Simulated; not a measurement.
# A Ga vacancy in spinel ZnGa2O4, 55 atoms, charge −3, part 2 of 2

PAW. The steps go on from the part before.

## 4. Nudged elastic band for the jump

File in.yaml:

```yaml
crystal:
  lattice:
    - [8.340016, 0.000000, 0.000000]
    - [0.000000, 8.340016, 0.000000]
    - [0.000000, 0.000000, 8.340016]
  atoms:
    - { symbol: Zn, position: [0.880336, 0.378208, 0.377295] }
    - { symbol: Zn, position: [0.377848, 0.880697, 0.377272] }
    - { symbol: Zn, position: [0.377870, 0.378186, 0.879764] }
    - { symbol: Zn, position: [0.127310, 0.127639, 0.126743] }
    - { symbol: Zn, position: [0.873042, 0.873371, 0.872495] }
    - { symbol: Zn, position: [0.622486, 0.622838, 0.119410] }
    - { symbol: Zn, position: [0.622509, 0.120347, 0.621935] }
    - { symbol: Zn, position: [0.119999, 0.622841, 0.621924] }
    - { symbol: Ga, position: [0.500172, 0.000521, 0.999601] }
    - { symbol: Ga, position: [0.749354, 0.251352, 0.999598] }
    - { symbol: Ga, position: [0.749358, 0.000522, 0.250413] }
    - { symbol: Ga, position: [0.000201, 0.500510, 0.999623] }
    - { symbol: Ga, position: [0.251011, 0.749684, 0.999607] }
    - { symbol: Ga, position: [0.000179, 0.000536, 0.499607] }
    - { symbol: Ga, position: [0.259813, 0.260146, 0.503746] }
    - { symbol: Ga, position: [0.259829, 0.504661, 0.259252] }
    - { symbol: Ga, position: [0.504330, 0.260149, 0.259254] }
    - { symbol: Ga, position: [0.740545, 0.740903, 0.495452] }
    - { symbol: Ga, position: [0.250992, 0.000511, 0.748784] }
    - { symbol: Ga, position: [0.740568, 0.496394, 0.739981] }
    - { symbol: Ga, position: [0.000175, 0.749688, 0.250440] }
    - { symbol: Ga, position: [0.000185, 0.251342, 0.748790] }
    - { symbol: Ga, position: [0.496043, 0.740895, 0.739965] }
    - { symbol: O, position: [0.513601, 0.011747, 0.234397] }
    - { symbol: O, position: [0.743530, 0.239509, 0.238596] }
    - { symbol: O, position: [0.513598, 0.235316, 0.010834] }
    - { symbol: O, position: [0.741413, 0.011727, 0.010804] }
    - { symbol: O, position: [0.011406, 0.513933, 0.234413] }
    - { symbol: O, position: [0.239176, 0.743854, 0.238603] }
    - { symbol: O, position: [0.011399, 0.741745, 0.010816] }
    - { symbol: O, position: [0.234991, 0.513928, 0.010836] }
    - { symbol: O, position: [0.011382, 0.011716, 0.740832] }
    - { symbol: O, position: [0.239166, 0.239502, 0.742954] }
    - { symbol: O, position: [0.011397, 0.235322, 0.513027] }
    - { symbol: O, position: [0.234972, 0.011747, 0.513025] }
    - { symbol: O, position: [0.260901, 0.261230, 0.260328] }
    - { symbol: O, position: [0.484854, 0.485172, 0.236281] }
    - { symbol: O, position: [0.484843, 0.237178, 0.484283] }
    - { symbol: O, position: [0.236843, 0.485179, 0.484276] }
    - { symbol: O, position: [0.515542, 0.515878, 0.762996] }
    - { symbol: O, position: [0.739464, 0.739815, 0.738893] }
    - { symbol: O, position: [0.515525, 0.763894, 0.514945] }
    - { symbol: O, position: [0.763516, 0.515874, 0.514953] }
    - { symbol: O, position: [0.761193, 0.761529, 0.256250] }
    - { symbol: O, position: [0.988987, 0.989311, 0.258384] }
    - { symbol: O, position: [0.988954, 0.765731, 0.486192] }
    - { symbol: O, position: [0.765385, 0.989300, 0.486179] }
    - { symbol: O, position: [0.761196, 0.257180, 0.760620] }
    - { symbol: O, position: [0.988962, 0.487104, 0.764821] }
    - { symbol: O, position: [0.988985, 0.259287, 0.988408] }
    - { symbol: O, position: [0.765405, 0.487102, 0.988391] }
    - { symbol: O, position: [0.256845, 0.761524, 0.760618] }
    - { symbol: O, position: [0.486759, 0.989293, 0.764814] }
    - { symbol: O, position: [0.486763, 0.765732, 0.988393] }
    - { symbol: O, position: [0.258955, 0.989306, 0.988406] }
  symmetry: { detect: false }
kpoints:
  mp_grid: { grid: [1, 1, 1], shift: [0.25, 0.25, 0.25] }
hamiltonian:
  xc: pbesol
total_charge: -3
scf:
  occupations: { method: fermi_dirac, width: 0.01 }
neb:
  images: 5
  f_tol: 0.06
  max_iterations: 90
  relax_end_points: true
  final_atoms:
    - { symbol: Zn, position: [0.880336, 0.378208, 0.377295] }
    - { symbol: Zn, position: [0.377848, 0.880697, 0.377272] }
    - { symbol: Zn, position: [0.377870, 0.378186, 0.879764] }
    - { symbol: Zn, position: [0.127310, 0.127639, 0.126743] }
    - { symbol: Zn, position: [0.873042, 0.873371, 0.872495] }
    - { symbol: Zn, position: [0.622486, 0.622838, 0.119410] }
    - { symbol: Zn, position: [0.622509, 0.120347, 0.621935] }
    - { symbol: Zn, position: [0.119999, 0.622841, 0.621924] }
    - { symbol: Ga, position: [0.500172, 0.000521, 0.999601] }
    - { symbol: Ga, position: [0.749354, 0.251352, 0.999598] }
    - { symbol: Ga, position: [0.749358, 0.000522, 0.250413] }
    - { symbol: Ga, position: [0.000201, 0.500510, 0.999623] }
    - { symbol: Ga, position: [0.251011, 0.749684, 0.999607] }
    - { symbol: Ga, position: [0.000179, 0.000536, 0.499607] }
    - { symbol: Ga, position: [0.500000, 0.500000, 0.500000] }
    - { symbol: Ga, position: [0.259829, 0.504661, 0.259252] }
    - { symbol: Ga, position: [0.504330, 0.260149, 0.259254] }
    - { symbol: Ga, position: [0.740545, 0.740903, 0.495452] }
    - { symbol: Ga, position: [0.250992, 0.000511, 0.748784] }
    - { symbol: Ga, position: [0.740568, 0.496394, 0.739981] }
    - { symbol: Ga, position: [0.000175, 0.749688, 0.250440] }
    - { symbol: Ga, position: [0.000185, 0.251342, 0.748790] }
    - { symbol: Ga, position: [0.496043, 0.740895, 0.739965] }
    - { symbol: O, position: [0.513601, 0.011747, 0.234397] }
    - { symbol: O, position: [0.743530, 0.239509, 0.238596] }
    - { symbol: O, position: [0.513598, 0.235316, 0.010834] }
    - { symbol: O, position: [0.741413, 0.011727, 0.010804] }
    - { symbol: O, position: [0.011406, 0.513933, 0.234413] }
    - { symbol: O, position: [0.239176, 0.743854, 0.238603] }
    - { symbol: O, position: [0.011399, 0.741745, 0.010816] }
    - { symbol: O, position: [0.234991, 0.513928, 0.010836] }
    - { symbol: O, position: [0.011382, 0.011716, 0.740832] }
    - { symbol: O, position: [0.239166, 0.239502, 0.742954] }
    - { symbol: O, position: [0.011397, 0.235322, 0.513027] }
    - { symbol: O, position: [0.234972, 0.011747, 0.513025] }
    - { symbol: O, position: [0.260901, 0.261230, 0.260328] }
    - { symbol: O, position: [0.484854, 0.485172, 0.236281] }
    - { symbol: O, position: [0.484843, 0.237178, 0.484283] }
    - { symbol: O, position: [0.236843, 0.485179, 0.484276] }
    - { symbol: O, position: [0.515542, 0.515878, 0.762996] }
    - { symbol: O, position: [0.739464, 0.739815, 0.738893] }
    - { symbol: O, position: [0.515525, 0.763894, 0.514945] }
    - { symbol: O, position: [0.763516, 0.515874, 0.514953] }
    - { symbol: O, position: [0.761193, 0.761529, 0.256250] }
    - { symbol: O, position: [0.988987, 0.989311, 0.258384] }
    - { symbol: O, position: [0.988954, 0.765731, 0.486192] }
    - { symbol: O, position: [0.765385, 0.989300, 0.486179] }
    - { symbol: O, position: [0.761196, 0.257180, 0.760620] }
    - { symbol: O, position: [0.988962, 0.487104, 0.764821] }
    - { symbol: O, position: [0.988985, 0.259287, 0.988408] }
    - { symbol: O, position: [0.765405, 0.487102, 0.988391] }
    - { symbol: O, position: [0.256845, 0.761524, 0.760618] }
    - { symbol: O, position: [0.486759, 0.989293, 0.764814] }
    - { symbol: O, position: [0.486763, 0.765732, 0.988393] }
    - { symbol: O, position: [0.258955, 0.989306, 0.988406] }
```

Command:

```console
dft run in.yaml --threads 8 --pin off --max-ram 118750MiB --runs-dir r --events-out ev --progress --plain --backend cuda --devices 0, --max-vram 170GiB
```

Only the run's report was kept, not its log:

```
                           item            value
                    plane waves            11363
                       k points                1
                          bands              298
                      electrons              486
SCF iterations of the last step                6
               free energy (eV)     -100330.1776
        E at zero smearing (eV)     -100330.1776
              Fermi energy (eV)            9.828
           largest force (eV/Å)  0.026 on atom 3
```

Wall time 24 s (1 × NVIDIA GB200 with 8 threads of Arm Neoverse-V2, shared host); peak host memory 2.3 GiB.

The converged band, image by image:

```
image  path (Å)  energy (eV)  Ga15: x      y  z (Å)
    0      0.00        0.000    2.167  2.170  4.201
    1      0.62        0.505    2.460  2.462  4.432
    2      1.24        0.953    2.805  2.808  4.718
    3      1.85        0.683    3.146  3.148  4.918
    4      2.47        0.957    3.491  3.493  4.685
    5      3.06        0.449    3.817  3.820  4.416
    6      3.64       -0.006    4.091  4.093  4.198
```

At the highest image the nearest atoms to Ga15 are O38 at 1.78 Å, O39 at 1.78 Å, O40 at 1.86 Å, O33 at 2.50 Å, O37 at 2.68 Å.

The barrier read from these images is 0.96 eV, at the single k point (¼, ¼, ¼) in a cell of 55 atoms.

## 5. HSE06 single point

File in.yaml:

```yaml
crystal:
  lattice:
    - [8.340016, 0.000000, 0.000000]
    - [0.000000, 8.340016, 0.000000]
    - [0.000000, 0.000000, 8.340016]
  atoms:
    - { symbol: Zn, position: [0.871478, 0.375046, 0.377623] }
    - { symbol: Zn, position: [0.374713, 0.871811, 0.377623] }
    - { symbol: Zn, position: [0.366492, 0.366825, 0.904325] }
    - { symbol: Zn, position: [0.127625, 0.127958, 0.122952] }
    - { symbol: Zn, position: [0.876705, 0.877038, 0.868693] }
    - { symbol: Zn, position: [0.618845, 0.619178, 0.127062] }
    - { symbol: Zn, position: [0.641170, 0.116326, 0.626093] }
    - { symbol: Zn, position: [0.115993, 0.641503, 0.626093] }
    - { symbol: Ga, position: [0.501463, 0.997880, 0.999403] }
    - { symbol: Ga, position: [0.754371, 0.249050, 0.997608] }
    - { symbol: Ga, position: [0.749809, 0.000090, 0.249550] }
    - { symbol: Ga, position: [0.997546, 0.501796, 0.999403] }
    - { symbol: Ga, position: [0.248717, 0.754704, 0.997608] }
    - { symbol: Ga, position: [0.007770, 0.008103, 0.494639] }
    - { symbol: Ga, position: [0.418541, 0.418875, 0.561779] }
    - { symbol: Ga, position: [0.250910, 0.495227, 0.253738] }
    - { symbol: Ga, position: [0.494894, 0.251243, 0.253738] }
    - { symbol: Ga, position: [0.740471, 0.740804, 0.493527] }
    - { symbol: Ga, position: [0.257610, 0.013926, 0.736434] }
    - { symbol: Ga, position: [0.749811, 0.497723, 0.742746] }
    - { symbol: Ga, position: [0.999757, 0.750143, 0.249550] }
    - { symbol: Ga, position: [0.013593, 0.257943, 0.736435] }
    - { symbol: Ga, position: [0.497390, 0.750145, 0.742746] }
    - { symbol: O, position: [0.512361, 0.007686, 0.235714] }
    - { symbol: O, position: [0.741254, 0.237139, 0.233452] }
    - { symbol: O, position: [0.518787, 0.233494, 0.010761] }
    - { symbol: O, position: [0.741123, 0.009241, 0.008772] }
    - { symbol: O, position: [0.007353, 0.512694, 0.235714] }
    - { symbol: O, position: [0.236806, 0.741587, 0.233452] }
    - { symbol: O, position: [0.008908, 0.741456, 0.008772] }
    - { symbol: O, position: [0.233160, 0.519120, 0.010761] }
    - { symbol: O, position: [0.015724, 0.016057, 0.741360] }
    - { symbol: O, position: [0.249276, 0.249609, 0.742141] }
    - { symbol: O, position: [0.987679, 0.233292, 0.513395] }
    - { symbol: O, position: [0.232959, 0.988012, 0.513395] }
    - { symbol: O, position: [0.266315, 0.266649, 0.236661] }
    - { symbol: O, position: [0.484006, 0.484339, 0.253604] }
    - { symbol: O, position: [0.510681, 0.242686, 0.483793] }
    - { symbol: O, position: [0.242352, 0.511014, 0.483793] }
    - { symbol: O, position: [0.503081, 0.503414, 0.749833] }
    - { symbol: O, position: [0.735916, 0.736249, 0.742220] }
    - { symbol: O, position: [0.512965, 0.749362, 0.516062] }
    - { symbol: O, position: [0.749030, 0.513298, 0.516062] }
    - { symbol: O, position: [0.759646, 0.759980, 0.254587] }
    - { symbol: O, position: [0.988509, 0.988843, 0.254289] }
    - { symbol: O, position: [0.981285, 0.764223, 0.484127] }
    - { symbol: O, position: [0.763889, 0.981618, 0.484127] }
    - { symbol: O, position: [0.762550, 0.262156, 0.763420] }
    - { symbol: O, position: [0.990419, 0.493635, 0.762387] }
    - { symbol: O, position: [0.990778, 0.263982, 0.983641] }
    - { symbol: O, position: [0.759865, 0.489396, 0.985457] }
    - { symbol: O, position: [0.261823, 0.762883, 0.763420] }
    - { symbol: O, position: [0.493302, 0.990752, 0.762387] }
    - { symbol: O, position: [0.489063, 0.760199, 0.985457] }
    - { symbol: O, position: [0.263649, 0.991111, 0.983641] }
  symmetry: { detect: false }
kpoints:
  mp_grid: { grid: [1, 1, 1], shift: [0.25, 0.25, 0.25] }
hamiltonian:
  xc: hse06
total_charge: -3
scf:
  occupations: { method: fermi_dirac, width: 0.01 }
output:
  forces: true
  eigenvalues: true
  populations: true
  charged_corrections: { epsilon: 10.4 }
  eigenstates: { kpoints: [[0.25, 0.25, 0.25]], e_range: [-6.0, 6.0], localisation: true }
```

Command:

```console
dft run in.yaml --threads 8 --pin off --max-ram 118750MiB --runs-dir r --events-out ev --progress --plain --backend cuda --devices 0, --max-vram 170GiB
```

From the report of the run (the log itself wasn't saved):

```
                   item             value
            plane waves             11363
               k points                 1
                  bands               298
              electrons               486
         SCF iterations                20
   outer exchange loops                 2
       free energy (eV)      -101444.3974
E at zero smearing (eV)      -101444.3974
      Fermi energy (eV)             9.610
   largest force (eV/Å)  0.304 on atom 38
     monopole term (eV)             2.120
```

It took 11 s on 1 × NVIDIA GB200 with 8 threads of Arm Neoverse-V2, shared host; peak host memory 2.6 GiB.

Top filled level 7.099 eV, lowest empty level 12.120 eV: 5.02 eV apart at the single k point (¼, ¼, ¼).

Frontier states and how far they spread:

```csv
level (eV),spin,filling,atoms sharing it,main element,its share,largest atom
-0.56,both,2.00,20.3,O,0.86,O37 (0.12)
-0.47,both,2.00,20.0,O,0.89,O42 (0.11)
-0.47,both,2.00,15.4,O,0.88,O37 (0.15)
-0.35,both,2.00,10.1,O,0.90,O37 (0.26)
-0.29,both,2.00,10.1,O,0.90,O34 (0.15)
-0.13,both,2.00,5.5,O,0.92,O36 (0.38)
0.00,both,2.00,6.3,O,0.89,O34 (0.25)
5.02,both,0.00,51.8,O,0.58,–
```

## 6. Outcome

This closing draws on all 2 parts.

| level | time | top filled to lowest empty (eV) |
| --- | --- | --- |
| PBEsol, relaxation | 2.7 s (GPU) | 3.31 |
| HSE06 | 11 s (GPU) | 5.19 |
| HSE06, at the band's top | 11 s (GPU) | 5.02 |

```
                   quantity                             value
                 relaxation  4 recorded steps, 2.96 eV gained
              largest shift                      0.24 Å (O42)
barrier forwards, backwards                     0.96, 0.96 eV
                       jump                      Ga by 2.72 Å
            band iterations                                12
    top less start by HSE06                           1.02 eV
```

Relaxation gains 2.96 eV, with shifts up to 0.24 Å (O42). The PBEsol barrier is 0.96 eV forwards and 0.96 eV back, about 37 times kT at 300 K, without charge corrections. The cell's size and k points aren't converged for it. The top is a first-order saddle. On the same two geometries HSE06 gives 1.02 eV. At the same k points, PBEsol gives a spacing 1.88 eV smaller than the 5.19 eV of HSE06. In a defect cell this spacing can involve defect levels, so it need not be the gap.
